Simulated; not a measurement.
# RbPt3: a trial structure relaxed, part 2 of 3

Where does RbPt3 go from the start given, Ni3Sn (D0_19) type (P6_3/mmc, No. 194)?

DFT PBE, scalar-relativistic, plane waves, PAW. The steps go on from the part before.

### 3 A loose first relaxation

Input file input.yaml:

```yaml
crystal:
  lattice:
    - [6.324229792, 0.0, 0.0]
    - [-3.162114896, 5.4769436592, 0.0]
    - [0.0, 0.0, 5.0761701881]
  atoms:
    - { symbol: Rb, position: [0.3333333333, 0.6666666667, 0.25] }
    - { symbol: Rb, position: [0.6666666667, 0.3333333333, 0.75] }
    - { symbol: Pt, position: [0.833, 0.666, 0.25] }
    - { symbol: Pt, position: [0.167, 0.833, 0.75] }
    - { symbol: Pt, position: [0.334, 0.167, 0.25] }
    - { symbol: Pt, position: [0.167, 0.334, 0.75] }
    - { symbol: Pt, position: [0.833, 0.167, 0.25] }
    - { symbol: Pt, position: [0.666, 0.833, 0.75] }
basis:
  ecutwfc: 420
kpoints:
  mp_grid: { grid: [3, 3, 4] }
hamiltonian:
  xc: pbe
scf:
  occupations: { method: gaussian, width: 0.1 }
  lower_state_search: "off"
output:
  forces: true
  stress: true
  eigenvalues: true
relax:
  adjacent_minimum: "off"
  f_tol: 0.04
  max_steps: 70
  cell: { stress_tol: 0.4 }
```

The run is started by

```sh
$ dft run input.yaml --threads 1 --pin off --max-ram 2560MiB --backend cpu --events-out ev --progress --plain --runs-dir out
```

Standard output:

```text
Warning: RAYON_NUM_THREADS=1 ignored (pool sized by the plan → 1); use --threads N
Engine: dft, x86_64-unknown-linux-gnu
Pseudopotentials: kind: paw
Pseudopotential: Rb, paw, valence charge 9, recommended cutoff 420 eV (normal), Rb.paw
Pseudopotential: Pt, paw, valence charge 18, recommended cutoff 420 eV (normal), Pt.paw
Functional definition: PBE
  parameter kappa = 0.804
  parameter beta = 0.06672455060314922
  exchange = pbe_x(kappa = kappa, mu = beta*pi^2/3)
  correlation = pbe_c(beta = beta)
Crystal: 8 atoms, lattice volume = 175.826 Å³
Basis set: ecut = 420 eV, 3461 PW (Γ), exchange–correlation on 90×90×72 points (8 copies of the dense FFT grid, shifted against one another)
Bands: 76, of which v1, the nominal top of the filled ones, is band 63 counted from 1 (62 counted from 0)
Symmetry: 24 space group operations
Space group: P63/mmc (ITA 194), of the structure as read, at distance tolerance 5.6e-5 Å
k-points: 9 of 36
Non-local potential: Rb, projectors of the file, l = 0: 3, l = 1: 2, l = 2: 2
Non-local potential: Pt, projectors of the file, l = 0: 3, l = 1: 2, l = 2: 2, l = 3: 1
PAW form: soft (Blöchl's): semilocal exchange-correlation on the pseudo side does not see the compensation charge
PAW one-centre angular grid: Rb, 110 points (default); XC on 64 Gauss nodes
PAW one-centre angular grid: Pt, 590 points (default); XC on 64 Gauss nodes
Initial density: superposition of atomic densities (neutral atoms: chi_scale 0, normalization atom), corrected by the library's trained network
Initial wavefunctions: pseudopotential atomic-orbital guess
Functional: x = pbe(κ = 0.804, μ = 0.2195149727645171), c = pbe(β = 0.06672455060314922)
SCF iter   1: F=—  HF=-81665.899325 eV  |F-HF|=—  |Δ(HF+E_count)|=         —  Δρ=8.46e-3  dr2=6.15e-2  ethr=1.77e-3  ⟨swp⟩=5.6  Hψ=2521  notcnv=0  defer=10
preconditioner: auto → Kerker (q_TF=auto, 2.581 Å⁻¹)  [metal: Δε(μ)=0.103 eV  Ē_g=6.942 eV  σ=0.100 eV  W_gap=0.49  n_scr=46 (ndim 8)  ℏωp=24.1 eV  f_vac=0.000  D(μ)=7.77/eV (n_scr^D=70)]
SCF iter   2: F=—  HF=-81665.889786 eV  |F-HF|=—  |Δ(HF+E_count)|=   9.54e-3  Δρ=4.19e-3  dr2=1.89e-2  ethr=4.88e-5  ⟨swp⟩=1.7  Hψ=808  notcnv=0  defer=11
SCF iter   3: F=—  HF=-81665.886412 eV  |F-HF|=—  |Δ(HF+E_count)|=   3.37e-3  Δρ=5.87e-4  dr2=6.04e-4  ethr=1.50e-5  ⟨swp⟩=2.0  Hψ=893  notcnv=0  defer=11
SCF iter   4: F=—  HF=-81665.886398 eV  |F-HF|=—  |Δ(HF+E_count)|=   1.38e-5  Δρ=2.24e-4  dr2=1.79e-4  ethr=4.79e-7  ⟨swp⟩=2.1  Hψ=985  notcnv=0  defer=11
SCF iter   5: F=—  HF=-81665.886361 eV  |F-HF|=—  |Δ(HF+E_count)|=   3.72e-5  Δρ=8.17e-5  dr2=2.81e-5  ethr=1.42e-7  ⟨swp⟩=2.1  Hψ=837  notcnv=0  defer=11
SCF iter   6: F=—  HF=-81665.886233 eV  |F-HF|=—  |Δ(HF+E_count)|=   1.28e-4  Δρ=1.89e-5  dr2=1.30e-6  ethr=2.23e-8  ⟨swp⟩=2.0  Hψ=891  notcnv=0  defer=11
SCF iter   7: F=—  HF=-81665.886233 eV  |F-HF|=—  |Δ(HF+E_count)|=   1.09e-7  Δρ=6.23e-6  dr2=1.70e-7  ethr=1.03e-9  ⟨swp⟩=2.1  Hψ=914  notcnv=0  defer=11
SCF iter   8: F=-81665.886233 eV  HF=-81665.886233 eV  |F-HF|=4.69e-9  |Δ(HF+E_count)|=   3.54e-8  Δρ=2.04e-6  dr2=9.65e-9  ethr=7.94e-11  ⟨swp⟩=9.0  Hψ=2712  notcnv=0
SCF 1 converged in 8 iterations: F = -81665.886233 eV  dr2 = 9.65e-9
relax step   1: F+E_penalty+E_count = -81665.88623261 eV  Δ(F+E_penalty+E_count) = +0.000e0 eV  max|allowed force component| = 1.137e0 eV/Å  Δτ_max = 0.0000 Å  P = -8.911 GPa  Ω = 175.826 Å³  (8 SCF iters, dr2 threshold 1.00e-7 eV, accepted)
Crystal: 8 atoms, lattice volume = 152.979 Å³
Basis set: ecut = 420 eV, 2939 PW (Γ), exchange–correlation on 90×90×72 points (8 copies of the dense FFT grid, shifted against one another)
Initial density: handed on by an earlier stage of this run
Initial wavefunctions: those handed on with the density
iter 1 solved again at ethr=9.61e-4 eV; its pass at ethr=3.10e-3 eV (dr2=1.21e0 eV) is discarded
SCF iter   1: F=—  HF=-81667.564590 eV  |F-HF|=—  |Δ(HF+E_count)|=         —  Δρ=2.87e-2  dr2=1.22e0  ethr=9.61e-4  ⟨swp⟩=1.7  Hψ=3423  notcnv=0
preconditioner: auto → Kerker (q_TF=auto, 2.641 Å⁻¹)  [metal: Δε(μ)=0.042 eV  Ē_g=8.867 eV  σ=0.100 eV  W_gap=0.23  n_scr=46 (ndim 8)  ℏωp=26.5 eV  f_vac=0.000  D(μ)=5.62/eV (n_scr^D=46)]
SCF iter   2: F=—  HF=-81667.394843 eV  |F-HF|=—  |Δ(HF+E_count)|=   1.70e-1  Δρ=1.45e-2  dr2=3.72e-1  ethr=9.61e-4  ⟨swp⟩=2.0  Hψ=767  notcnv=0
SCF iter   3: F=—  HF=-81667.323396 eV  |F-HF|=—  |Δ(HF+E_count)|=   7.14e-2  Δρ=1.96e-3  dr2=1.50e-2  ethr=2.96e-4  ⟨swp⟩=2.1  Hψ=1012  notcnv=0
SCF iter   4: F=—  HF=-81667.319822 eV  |F-HF|=—  |Δ(HF+E_count)|=   3.57e-3  Δρ=7.24e-4  dr2=1.67e-3  ethr=1.19e-5  ⟨swp⟩=2.0  Hψ=880  notcnv=0
SCF iter   5: F=—  HF=-81667.319413 eV  |F-HF|=—  |Δ(HF+E_count)|=   4.09e-4  Δρ=2.01e-4  dr2=7.17e-5  ethr=1.33e-6  ⟨swp⟩=2.1  Hψ=917  notcnv=0
SCF iter   6: F=—  HF=-81667.319255 eV  |F-HF|=—  |Δ(HF+E_count)|=   1.58e-4  Δρ=4.38e-5  dr2=3.08e-6  ethr=5.69e-8  ⟨swp⟩=2.0  Hψ=968  notcnv=0
SCF iter   7: F=-81667.319255 eV  HF=-81667.319255 eV  |F-HF|=6.09e-8  |Δ(HF+E_count)|=   2.06e-7  Δρ=1.17e-5  dr2=2.48e-7  ethr=6.35e-10  ⟨swp⟩=6.6  Hψ=2796  notcnv=0
SCF 2 converged in 7 iterations: F = -81667.319255 eV  dr2 = 2.48e-7
relax step   2: F+E_penalty+E_count = -81667.31925478 eV  Δ(F+E_penalty+E_count) = -1.433e0 eV  max|allowed force component| = 2.531e-1 eV/Å  Δτ_max = 0.1501 Å  P = +3.701 GPa  Ω = 152.979 Å³  energy of the carried Pulay correction = +4.846e-3 eV  (7 SCF iters, dr2 threshold 8.00e-7 eV, accepted)
Crystal: 8 atoms, lattice volume = 157.679 Å³
Basis set: ecut = 420 eV, 3057 PW (Γ), exchange–correlation on 90×90×72 points (8 copies of the dense FFT grid, shifted against one another)
iter 1 solved again at ethr=9.88e-5 eV; its pass at ethr=3.10e-3 eV (dr2=1.25e-1 eV) is discarded
SCF iter   1: F=—  HF=-81667.787885 eV  |F-HF|=—  |Δ(HF+E_count)|=         —  Δρ=1.47e-2  dr2=1.26e-1  ethr=9.88e-5  ⟨swp⟩=1.9  Hψ=3377  notcnv=0
preconditioner: auto → Kerker (q_TF=auto, 2.628 Å⁻¹)  [metal: Δε(μ)=0.005 eV  Ē_g=8.860 eV  σ=0.100 eV  W_gap=0.03  n_scr=44 (ndim 8)  ℏωp=26.1 eV  f_vac=0.000  D(μ)=6.19/eV (n_scr^D=46)]
SCF iter   2: F=—  HF=-81667.772346 eV  |F-HF|=—  |Δ(HF+E_count)|=   1.55e-2  Δρ=7.78e-3  dr2=3.81e-2  ethr=9.88e-5  ⟨swp⟩=1.0  Hψ=684  notcnv=0
SCF iter   3: F=—  HF=-81667.766586 eV  |F-HF|=—  |Δ(HF+E_count)|=   5.76e-3  Δρ=7.73e-4  dr2=1.49e-3  ethr=3.02e-5  ⟨swp⟩=2.0  Hψ=939  notcnv=0
SCF iter   4: F=—  HF=-81667.766476 eV  |F-HF|=—  |Δ(HF+E_count)|=   1.10e-4  Δρ=2.46e-4  dr2=1.80e-4  ethr=1.18e-6  ⟨swp⟩=2.2  Hψ=936  notcnv=0
SCF iter   5: F=—  HF=-81667.766313 eV  |F-HF|=—  |Δ(HF+E_count)|=   1.63e-4  Δρ=8.28e-5  dr2=2.07e-5  ethr=1.43e-7  ⟨swp⟩=2.2  Hψ=967  notcnv=0
SCF iter   6: F=—  HF=-81667.766309 eV  |F-HF|=—  |Δ(HF+E_count)|=   3.48e-6  Δρ=2.63e-5  dr2=1.25e-6  ethr=1.64e-8  ⟨swp⟩=2.4  Hψ=1025  notcnv=0
SCF iter   7: F=-81667.766309 eV  HF=-81667.766309 eV  |F-HF|=2.87e-8  |Δ(HF+E_count)|=   4.59e-8  Δρ=7.87e-6  dr2=1.16e-7  ethr=6.35e-10  ⟨swp⟩=5.7  Hψ=2671  notcnv=0
SCF 3 converged in 7 iterations: F = -81667.766309 eV  dr2 = 1.16e-7
relax step   3: F+E_penalty+E_count = -81667.76630939 eV  Δ(F+E_penalty+E_count) = -4.471e-1 eV  max|allowed force component| = 1.782e-2 eV/Å  Δτ_max = 0.0778 Å  P = +4.550 GPa  Ω = 157.679 Å³  energy of the carried Pulay correction = +3.794e-3 eV  (7 SCF iters, dr2 threshold 8.00e-7 eV, accepted)
[... from here on, the SCF cycles and remarks between the steps are left out ...]
relax step   4: F+E_penalty+E_count = -81668.23000699 eV  Δ(F+E_penalty+E_count) = -4.637e-1 eV  max|allowed force component| = 5.179e-1 eV/Å  Δτ_max = 0.0532 Å  P = +0.701 GPa  Ω = 170.237 Å³  energy of the carried Pulay correction = +1.126e-3 eV  (7 SCF iters, dr2 threshold 8.00e-7 eV, accepted)
relax step   5: F+E_penalty+E_count = -81668.30908153 eV  Δ(F+E_penalty+E_count) = -7.907e-2 eV  max|allowed force component| = 1.602e0 eV/Å  Δτ_max = 0.1597 Å  P = +7.195 GPa  Ω = 182.936 Å³  energy of the carried Pulay correction = -1.382e-3 eV  (8 SCF iters, dr2 threshold 8.00e-7 eV, accepted)
relax step   6: F+E_penalty+E_count = -81668.68445111 eV  Δ(F+E_penalty+E_count) = -3.754e-1 eV  max|allowed force component| = 8.643e-2 eV/Å  Δτ_max = 0.0377 Å  P = +1.020 GPa  Ω = 188.832 Å³  energy of the carried Pulay correction = -2.487e-3 eV  (6 SCF iters, dr2 threshold 8.00e-7 eV, accepted)
relax step   7: F+E_penalty+E_count = -81668.73774835 eV  Δ(F+E_penalty+E_count) = -5.330e-2 eV  max|allowed force component| = 3.303e-2 eV/Å  Δτ_max = 0.0320 Å  P = +0.249 GPa  Ω = 196.359 Å³  energy of the carried Pulay correction = -3.847e-3 eV  (7 SCF iters, dr2 threshold 8.00e-7 eV, accepted)
relax step   8: F+E_penalty+E_count = -81668.77540677 eV  Δ(F+E_penalty+E_count) = -3.766e-2 eV  max|allowed force component| = 2.709e-2 eV/Å  Δτ_max = 0.0000 Å  P = +0.707 GPa  Ω = 196.359 Å³  stress off target by 1.04e0 GPa  SCF on the basis re-selected at this cell (its energy is not comparable with the rows above)  (6 SCF iters)
relax step   9: F+E_penalty+E_count = -81668.82551534 eV  Δ(F+E_penalty+E_count) = -5.011e-2 eV  max|allowed force component| = 8.593e-2 eV/Å  Δτ_max = 0.0360 Å  P = +1.134 GPa  Ω = 204.031 Å³  energy of the carried Pulay correction = -1.628e-3 eV  (7 SCF iters, dr2 threshold 8.00e-7 eV, accepted)
relax step  10: F+E_penalty+E_count = -81668.86572062 eV  Δ(F+E_penalty+E_count) = -4.021e-2 eV  max|allowed force component| = 6.258e-2 eV/Å  Δτ_max = 0.0497 Å  P = +0.101 GPa  Ω = 218.944 Å³  energy of the carried Pulay correction = -6.452e-3 eV  (7 SCF iters, dr2 threshold 8.00e-7 eV, accepted)
relax step  11: F+E_penalty+E_count = -81668.86686130 eV  Δ(F+E_penalty+E_count) = -1.141e-3 eV  max|allowed force component| = 6.518e-2 eV/Å  Δτ_max = 0.0156 Å  P = +0.122 GPa  Ω = 223.645 Å³  energy of the carried Pulay correction = -8.381e-3 eV  (7 SCF iters, dr2 threshold 2.45e-7 eV, accepted)
relax step  12: F+E_penalty+E_count = -81668.86935835 eV  Δ(F+E_penalty+E_count) = -2.497e-3 eV  max|allowed force component| = 4.089e-3 eV/Å  Δτ_max = 0.0088 Å  P = -0.018 GPa  Ω = 221.807 Å³  energy of the carried Pulay correction = -7.580e-3 eV  (6 SCF iters, dr2 threshold 2.66e-7 eV, accepted)
Basis set: ecut = 420 eV, 4365 PW (Γ), exchange–correlation on 108×108×60 points (8 copies of the dense FFT grid, shifted against one another)
iter 1 solved again at ethr=5.29e-7 eV; its pass at ethr=3.10e-3 eV (dr2=6.66e-4 eV) is discarded
SCF iter   1: F=—  HF=-81668.871195 eV  |F-HF|=—  |Δ(HF+E_count)|=         —  Δρ=3.93e-4  dr2=1.90e-5  ethr=5.29e-7  ⟨swp⟩=3.0  Hψ=4111  notcnv=0
preconditioner: auto → LDOS  [metal: Δε(μ)=0.025 eV  Ē_g=7.204 eV  σ=0.100 eV  W_gap=0.14  n_scr=56 (ndim 8)  ℏωp=21.4 eV  f_vac=0.132  D(μ)=22.02/eV (n_scr^D=268)  β→1.0]
SCF iter   2: F=—  HF=-81668.876734 eV  |F-HF|=—  |Δ(HF+E_count)|=   5.54e-3  Δρ=6.67e-5  dr2=1.39e-5  ethr=1.51e-8  ⟨swp⟩=2.0  Hψ=1028  notcnv=0
SCF iter   3: F=—  HF=-81668.876737 eV  |F-HF|=—  |Δ(HF+E_count)|=   2.37e-6  Δρ=4.11e-5  dr2=3.43e-6  ethr=1.11e-8  ⟨swp⟩=2.0  Hψ=903  notcnv=0
SCF iter   4: F=—  HF=-81668.876560 eV  |F-HF|=—  |Δ(HF+E_count)|=   1.76e-4  Δρ=7.13e-6  dr2=1.30e-7  ethr=2.72e-9  ⟨swp⟩=2.1  Hψ=901  notcnv=0
SCF iter   5: F=—  HF=-81668.876560 eV  |F-HF|=—  |Δ(HF+E_count)|=   1.11e-7  Δρ=4.84e-6  dr2=7.00e-8  ethr=1.04e-10  ⟨swp⟩=2.0  Hψ=1077  notcnv=0
SCF iter   6: F=—  HF=-81668.876560 eV  |F-HF|=—  |Δ(HF+E_count)|=   9.39e-9  Δρ=1.02e-6  dr2=9.62e-9  ethr=5.56e-11  ⟨swp⟩=2.0  Hψ=965  notcnv=0
SCF iter   7: F=-81668.876560 eV  HF=-81668.876560 eV  |F-HF|=4.07e-10  |Δ(HF+E_count)|=  8.73e-11  Δρ=3.05e-7  dr2=2.24e-10  ethr=4.06e-12  ⟨swp⟩=4.6  Hψ=2123  notcnv=0
SCF 13 converged in 7 iterations: F = -81668.876560 eV  dr2 = 2.24e-10
relax step  13: F+E_penalty+E_count = -81668.87656039 eV  Δ(F+E_penalty+E_count) = -7.202e-3 eV  max|allowed force component| = 4.154e-3 eV/Å  Δτ_max = 0.0000 Å  P = -0.001 GPa  Ω = 221.807 Å³  stress off target by 3.67e-2 GPa  SCF on the basis re-selected at this cell (its energy is not comparable with the rows above)  (7 SCF iters)
basis re-selected at this cell: Δ(F+E_penalty+E_count) = -7.202e-3 eV, ΔP = +0.017 GPa vs the last step (what re-selecting the basis moved, of the pressure what is left beyond the Pulay correction that the steps carried, after the strain that the cell walked since its last selection, with what the two solves' SCF thresholds leave and, on support functions, any second-order correction that the steps lacked; it is no measure of the basis error at this ecutwfc). The dense FFT grid was sized anew with the basis: this SCF ran on 54×54×30 points, the steps before it on 48×48×30, so part of this shift can come from that change (see relax.cell in the input reference). This SCF's stress stands 3.67e-2 GPa from its target on what of the cell is left free (relax.cell.stress_tol is 4.00e-1 GPa) and its largest allowed force component is 4.15e-3 eV/Å (relax.f_tol is 4.00e-2 eV/Å): within both
SCF converged after 7 iterations
Free energy (F): -81668.876560 eV
Harris-Foulkes:  -81668.876560 eV  (|F-HF|=4.07e-10)
Internal energy: -81668.766556 eV  (E = F + TS)
E sigma→0 (E₀):  -81668.821558 eV
Entropy (-TS):   -0.110004 eV (-13.751 meV/atom)
Fermi energy:    9.869675 eV
--- Per-component energies (eV) ---
  E_band       = -2161.971052
  E_kinetic    = 4215.268096
  E_local      = -22037.263287  (includes V_loc(G=0)·N_el)
  E_nonlocal   = 1554.412256
  E_hartree    = 9000.249712
  E_xc         = -1825.680295
  E_vxc        = -2081.681247  (∫ρ·V_xc dr)
  E_paw        = -61964.669623  (= ΣΔE_a)
  E_vpaw       = -1813.209295  (= ΣTr[D̂ρ^β])
  E_aug_tail   = 0.001157  (compensation charges beyond the density's cutoff)
  E_ewald      = -10611.084572
  E_smearing   = -0.110004  (= −TS)
  E_closure    = 0.000000  (closes the sum)
  Σ components = -81668.876560   (vs F -81668.876560, Δ=0.00e0)
--- Forces (eV/Å), atoms counted from 1 ---
  atom   1  Rb     0.00000000     0.00000000     0.00000000
  atom   2  Rb     0.00000000    -0.00000000    -0.00000000
  atom   3  Pt     0.00000000     0.00415377    -0.00000000
  atom   4  Pt    -0.00359727     0.00207688    -0.00000000
  atom   5  Pt    -0.00359727    -0.00207688    -0.00000000
  atom   6  Pt    -0.00000000    -0.00415377     0.00000000
  atom   7  Pt     0.00359727    -0.00207688     0.00000000
  atom   8  Pt     0.00359727     0.00207688     0.00000000
  max |Σ_I F_I| component: 9.54e-18 eV/Å
--- Stress (GPa, compression-positive) ---
        0.016890       0.000000       0.000000
        0.000000       0.016890      -0.000000
        0.000000      -0.000000      -0.036650
  P = ⅓ Tr σ = -0.0010 GPa (-0.010 kbar)
--- Band table (eV; the first three rows and the last of 9) ---
  k-point 0: bands = ["-87.5801", "-87.5611", "-87.5611", "-87.5453", "-87.5438", "-87.5438", "-42.1602", "-42.0319", "-42.0319", "-41.8902", "-41.8902", "-41.8578", "-41.8353", "-41.8353", "-41.8281", "-41.8180", "-41.8180", "-41.7291", "-41.7246", "-41.6965", "-41.6006", "-41.6006", "-41.5780", "-41.5780", "-16.2804", "-16.2742", "-0.4773", "-0.4773", "-0.4042", "-0.4042", "-0.3699", "-0.3407", "2.8207", "4.9479", "4.9479", "4.9864", "5.4722", "5.5535", "5.5835", "5.5835", "6.0774", "6.3624", "6.3624", "6.9218", "7.1168", "7.1168", "7.8176", "7.8176", "8.2634", "8.5066", "8.5066", "8.7256", "8.7256", "9.0062", "9.1171", "9.1579", "9.1579", "9.1831", "9.1831", "9.3623", "9.3623", "9.7984", "9.7984", "9.9254", "11.0147", "11.0784", "11.2892", "11.2892", "12.6665", "13.6058", "16.2611", "16.2611", "16.3255", "17.1504", "17.3255", "17.3255"]
  k-point 1: bands = ["-87.5750", "-87.5585", "-87.5585", "-87.5504", "-87.5463", "-87.5463", "-42.1096", "-42.0554", "-42.0554", "-41.9454", "-41.9454", "-41.8697", "-41.8344", "-41.8258", "-41.8258", "-41.7441", "-41.7441", "-41.7364", "-41.7281", "-41.7204", "-41.5999", "-41.5999", "-41.5823", "-41.5823", "-16.2744", "-16.2700", "-0.4834", "-0.4702", "-0.4502", "-0.4502", "-0.3958", "-0.3958", "3.3726", "4.7856", "4.8601", "4.8601", "5.6919", "5.7976", "5.8206", "5.8206", "6.4539", "6.4539", "6.5768", "6.7139", "6.7139", "7.2498", "7.2815", "7.9633", "7.9633", "8.0971", "8.0971", "8.8512", "8.8512", "8.8987", "8.8987", "9.1159", "9.3590", "9.3590", "9.6437", "9.7955", "9.9379", "9.9910", "9.9910", "9.9943", "9.9943", "10.7840", "11.6238", "11.7638", "11.7638", "13.4475", "14.4397", "14.4397", "15.1661", "15.1661", "16.7353", "16.7353"]
  k-point 2: bands = ["-87.5627", "-87.5627", "-87.5524", "-87.5524", "-87.5524", "-87.5524", "-42.0358", "-42.0358", "-42.0358", "-42.0358", "-41.9875", "-41.9875", "-41.7776", "-41.7776", "-41.7473", "-41.7473", "-41.7473", "-41.7473", "-41.7353", "-41.7353", "-41.5928", "-41.5928", "-41.5928", "-41.5928", "-16.2671", "-16.2671", "-0.5917", "-0.5917", "-0.4052", "-0.4052", "-0.4052", "-0.4052", "4.3421", "4.3421", "5.2827", "5.2827", "5.2827", "5.2827", "6.2285", "6.2285", "6.5577", "6.5577", "6.5577", "6.5577", "6.8292", "6.8292", "7.7692", "7.7692", "7.7692", "7.7692", "7.9707", "7.9707", "9.2344", "9.2344", "9.2344", "9.2344", "9.3233", "9.3233", "9.4867", "9.4867", "9.8429", "9.8429", "9.8429", "9.8429", "11.2927", "11.2927", "11.2927", "11.2927", "13.2390", "13.2390", "13.2390", "13.2390", "13.2900", "13.2900", "17.1724", "17.1724"]
  k-point 8: bands = ["-87.5627", "-87.5627", "-87.5524", "-87.5524", "-87.5524", "-87.5524", "-42.0358", "-42.0358", "-42.0358", "-42.0358", "-41.9875", "-41.9875", "-41.7776", "-41.7776", "-41.7473", "-41.7473", "-41.7473", "-41.7473", "-41.7353", "-41.7353", "-41.5929", "-41.5929", "-41.5928", "-41.5928", "-16.2671", "-16.2671", "-0.5964", "-0.5964", "-0.4145", "-0.4145", "-0.4010", "-0.4010", "4.3298", "4.3298", "5.3030", "5.3030", "5.3075", "5.3075", "6.3828", "6.3828", "6.5943", "6.5943", "6.6002", "6.6002", "6.9025", "6.9025", "7.6366", "7.6366", "7.8036", "7.8036", "7.9273", "7.9273", "9.1881", "9.1881", "9.2190", "9.2190", "9.2823", "9.2823", "9.4351", "9.4351", "9.6707", "9.6707", "9.7614", "9.7614", "10.6199", "10.6199", "11.1459", "11.1459", "13.5993", "13.5993", "13.7406", "13.7406", "14.3820", "14.3820", "16.6269", "16.6269"]
--- Relaxed structure (11 steps of the walk, 11 accepted, 2 SCFs on fresh bases) ---
  F+E_penalty+E_count = -81668.87656039 eV   max|allowed force component| = 4.154e-3 eV/Å   (the final SCF, on the basis selected at the relaxed cell)
  cell:  # Å, volume = 221.8071 Å³
    - [7.663944201517658, -1.3914493584547393e-32, 1.315354471664246e-32]
    - [-3.831972100758829, 6.637170371700737, -2.8110520692544682e-33]
    - [7.76561712568993e-33, 3.4901650003100805e-33, 4.36053794728943]
  atoms:
    - { symbol: Rb, position: [0.33333333333333326, 0.6666666666666666, 0.25] }
    - { symbol: Rb, position: [0.6666666666666667, 0.3333333333333333, 0.75] }
    - { symbol: Pt, position: [0.8811703456208364, 0.762340691241673, 0.25] }
    - { symbol: Pt, position: [0.1188296543791636, 0.8811703456208365, 0.75] }
    - { symbol: Pt, position: [0.23765930875832714, 0.11882965437916354, 0.25] }
    - { symbol: Pt, position: [0.11882965437916354, 0.23765930875832708, 0.75] }
    - { symbol: Pt, position: [0.8811703456208364, 0.11882965437916354, 0.25] }
    - { symbol: Pt, position: [0.762340691241673, 0.8811703456208363, 0.75] }
```

Wall time 95 s (1 thread of Intel Xeon 6975P-C (Granite Rapids), shared host); peak memory 0.54 GiB.

The steps of the relaxation:

```
step  E - E(step 1) (eV/cell)  largest force component (eV/Å)  pressure (GPa)  volume (Å³)
   1                   0.0000                          1.1365           -8.91       175.83
   2                  -1.4330                          0.2531            3.70       152.98
   3                  -1.8801                          0.0178            4.55       157.68
   4                  -2.3438                          0.5179            0.70       170.24
   5                  -2.4228                          1.6020            7.20       182.94
   6                  -2.7982                          0.0864            1.02       188.83
   7                  -2.8515                          0.0330            0.25       196.36
   8                  -2.8892                          0.0271            0.71       196.36
   9                  -2.9393                          0.0859            1.13       204.03
  10                  -2.9795                          0.0626            0.10       218.94
  11                  -2.9806                          0.0652            0.12       223.64
  12                  -2.9831                          0.0041           -0.02       221.81
  13                  -2.9903                          0.0042            0.00       221.81
```

Step 1 is the start. Steps 8, 13 each repeat the geometry before them on a plane-wave basis chosen anew, so the energy can jump there without any move.

|  | before | after | change |
| --- | --- | --- | --- |
| a (Å) | 6.324 | 7.664 | +21.2 % |
| b (Å) | 6.324 | 7.664 | +21.2 % |
| c (Å) | 5.076 | 4.361 | -14.1 % |
| volume (Å³/atom) | 21.98 | 27.73 | +26.2 % |
| shortest distance (Å) | 3.124 | 2.691 | -13.9 % |
| space group (0.01 Å) | P6_3/mmc | P6_3/mmc | same |

Forces and stress were held to the start's 24 operations: a distortion of lower symmetry was not tested.

(Part 2 of 3 ends here.)
